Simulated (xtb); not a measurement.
# C3H10PSi+ (SMILES C=C(C)[SiH2][PH3+]): GFN1-xTB

What is the vertical ionisation energy of C3H10PSi+ at GFN1-xTB? 

The results are computed with xtb 6.7.1.

6 further runs of the same task are left out: 6 set aside as unsound or not needed.

## 1. The structure to begin with

C3H10PSi+: 15 atoms, total charge +1, spin state singlet. As SMILES, `C=C(C)[SiH2][PH3+]`. Geometry: relaxed at GFN2-xTB. This is one conformer, not always the lowest.

Bond lengths: C1–C2 1.332 Å, C2–C3 1.500 Å, C2–Si4 1.887 Å, Si4–P5 2.367 Å, C1–H6 1.083 Å, C1–H7 1.078 Å, C3–H8 1.088 Å, C3–H9 1.088 Å, C3–H10 1.086 Å, Si4–H11 1.465 Å, Si4–H12 1.464 Å, P5–H13 1.377 Å, P5–H14 1.378 Å, P5–H15 1.377 Å. Some angles: C1–C2–C3 121.9°, C1–C2–Si4 122.1°, C3–C2–Si4 116.0°, C2–Si4–P5 102.7°, C2–C1–H6 122.7°, C2–C1–H7 121.7°, C2–C3–H8 110.5°, C2–C3–H9 110.7°, C2–C3–H10 110.8°, C2–Si4–H11 117.1°.

## 2. Energy and forces at GFN1-xTB

coord

```
$coord angs
     0.4692600     1.3859800     0.5951600  C
     0.4937500     0.0687700     0.7895000  C
     1.2767700    -0.5525900     1.9077000  C
    -0.4687400    -1.1254800    -0.3103400  Si
    -1.2517400     0.2827000    -2.0437000  P
    -0.0956600     1.8484800    -0.2049400  H
     1.0134800     2.0634300     1.2327800  H
     0.6145200    -1.0836000     2.5887700  H
     1.9951300    -1.2727000     1.5210300  H
     1.8143800     0.2055600     2.4700200  H
     0.3108600    -2.0821700    -1.0991600  H
    -1.7407200    -1.6455400     0.1957800  H
    -0.3478100     1.0139200    -2.7809900  H
    -1.8963200    -0.3668400    -3.0734200  H
    -2.1871400     1.2600800    -1.7881900  H
$end
```

Launch:

```
$ xtb --gfn1 --grad -c 1 -- coord | tee coord.out
```

Log:

```text
* xtb version 6.7.1
[...]
[WARNING] Please study the warnings concerning your input carefully
-1- prog_main_parseArguments: The use of '--gfn1' is discouraged, please use '--gfn 1' next time
########################################################################
[...]
          :  # basis functions                  52          :
[...]
          :  # electrons                        30          :
[...]
          :  Hamiltonian                  GFN1-xTB          :
[...]
          :  net charge                          1          :
          :  unpaired electrons                  0          :
[...]
   *** convergence criteria satisfied after 11 iterations ***
[...]
         ::                     SUMMARY                     ::
         :::::::::::::::::::::::::::::::::::::::::::::::::::::
         :: total energy             -15.763448512801 Eh    ::
         :: gradient norm              0.031957758451 Eh/a0 ::
         :: HOMO-LUMO gap              4.435278748474 eV    ::
         ::.................................................::
         :: SCC energy               -15.970754909479 Eh    ::
         :: -> electrostatic           0.094655621031 Eh    ::
         :: repulsion energy           0.213605644411 Eh    ::
         :: dispersion energy         -0.006299247732 Eh    ::
         :: halogen bond corr.         0.000000000000 Eh    ::
         :: add. restraining           0.000000000000 Eh    ::
         :: total charge               1.000000000000 e     ::
         :::::::::::::::::::::::::::::::::::::::::::::::::::::
[...]
        15        2.0000           -0.5995991             -16.3159 (HOMO)
        16                         -0.4366056             -11.8806 (LUMO)
[...]
     #   Z sym  total        # sym  WBO       # sym  WBO       # sym  WBO
 ---------------------------------------------------------------------------
     1   6 C    3.990 --     2 C    1.816     7 H    0.965     6 H    0.951
                             4 Si   0.160
     2   6 C    3.980 --     1 C    1.816     4 Si   1.066     3 C    0.993
     3   6 C    3.992 --     2 C    0.993    10 H    0.975     9 H    0.958
                             8 H    0.957
     4  14 Si   3.973 --     2 C    1.066    11 H    0.893    12 H    0.893
                             5 P    0.709     1 C    0.160
     5  15 P    3.566 --    14 H    0.907    13 H    0.904    15 H    0.903
                             4 Si   0.709
     6   1 H    1.004 --     1 C    0.951
     7   1 H    0.997 --     1 C    0.965
     8   1 H    0.998 --     3 C    0.957
     9   1 H    0.998 --     3 C    0.958
[...]
          | TOTAL ENERGY              -15.763448512801 Eh   |
          | GRADIENT NORM               0.031957758451 Eh/α |
          | HOMO-LUMO GAP               4.435278748474 eV   |
           -------------------------------------------------
[...]
```

Standard error:

```text
normal termination of xtb
```

Run time: 0.05 s. Hardware: 1 thread of Intel Xeon Platinum 8488C (Sapphire Rapids), shared host.

## 3. Doublet [C3H10PSi]2+

.CHRG

```
2
```

.UHF

```
1
```

geom.xyz

```xyz
15
start
C      0.46926     1.38598     0.59516
C      0.49375     0.06877     0.78950
C      1.27677    -0.55259     1.90770
Si    -0.46874    -1.12548    -0.31034
P     -1.25174     0.28270    -2.04370
H     -0.09566     1.84848    -0.20494
H      1.01348     2.06343     1.23278
H      0.61452    -1.08360     2.58877
H      1.99513    -1.27270     1.52103
H      1.81438     0.20556     2.47002
H      0.31086    -2.08217    -1.09916
H     -1.74072    -1.64554     0.19578
H     -0.34781     1.01392    -2.78099
H     -1.89632    -0.36684    -3.07342
H     -2.18714     1.26008    -1.78819
```

Launch:

```
$ xtb --gfn1 --grad -- geom.xyz | tee run.log
```

Log, cut to the lines that bear on the results:

```text
* xtb version 6.7.1
[...]
[WARNING] Please study the warnings concerning your input carefully
-1- prog_main_parseArguments: The use of '--gfn1' is discouraged, please use '--gfn 1' next time
########################################################################
[...]
          :  # basis functions                  52          :
[...]
          :  # electrons                        29          :
[...]
          :  Hamiltonian                  GFN1-xTB          :
[...]
          :  net charge                          2          :
          :  unpaired electrons                  1          :
[...]
   *** convergence criteria satisfied after 11 iterations ***
[...]
         ::                     SUMMARY                     ::
         :::::::::::::::::::::::::::::::::::::::::::::::::::::
         :: total energy             -15.064772543383 Eh    ::
         :: gradient norm              0.071876667569 Eh/a0 ::
         :: HOMO-LUMO gap              4.253748044573 eV    ::
         ::.................................................::
         :: SCC energy               -15.272078940061 Eh    ::
         :: -> electrostatic           0.343944041002 Eh    ::
         :: repulsion energy           0.213605644411 Eh    ::
         :: dispersion energy         -0.006299247732 Eh    ::
         :: halogen bond corr.         0.000000000000 Eh    ::
         :: add. restraining           0.000000000000 Eh    ::
         :: total charge               2.000000000000 e     ::
         :::::::::::::::::::::::::::::::::::::::::::::::::::::
[...]
        15        1.0175           -0.7982465             -21.7214 (HOMO)
        16                         -0.6419241             -17.4676 (LUMO)
[...]
          | TOTAL ENERGY              -15.064772543383 Eh   |
          | GRADIENT NORM               0.071876667569 Eh/α |
          | HOMO-LUMO GAP               4.253748044573 eV   |
           -------------------------------------------------
[...]
```

Standard error:

```text
normal termination of xtb
```

Wall time 0.05 s (1 thread of Intel Xeon Platinum 8488C (Sapphire Rapids), shared host).

## 4. Results

At GFN1-xTB:

```
                                            quantity          value
                     singlet C3H10PSi+: total energy   -15.76345 Eh
                      singlet C3H10PSi+: HOMO energy      -16.32 eV
                      singlet C3H10PSi+: LUMO energy      -11.88 eV
                    singlet C3H10PSi+: HOMO–LUMO gap        4.44 eV
                singlet C3H10PSi+: dispersion energy  -16.54 kJ/mol
         singlet C3H10PSi+: largest force on an atom     1.282 eV/Å
                  doublet [C3H10PSi]2+: total energy   -15.06477 Eh
   doublet [C3H10PSi]2+: HOMO energy (partly filled)      -21.72 eV
                   doublet [C3H10PSi]2+: LUMO energy      -17.47 eV
             doublet [C3H10PSi]2+: dispersion energy  -16.54 kJ/mol
      doublet [C3H10PSi]2+: largest force on an atom     2.628 eV/Å
vertical ionisation energy (to the doublet dication)      19.012 eV
```

In words: The vertical ionisation energy comes to 19.01 eV (438 kcal/mol). The largest force (singlet C3H10PSi+) is 1.28 eV/Å: the shape isn't a stationary point for this species at this level. No empirical shift is applied, and without it xTB methods put this difference several eV too high. Mulliken charges (doublet [C3H10PSi]2+) run from -0.05 on C3 to +0.58 on Si4.
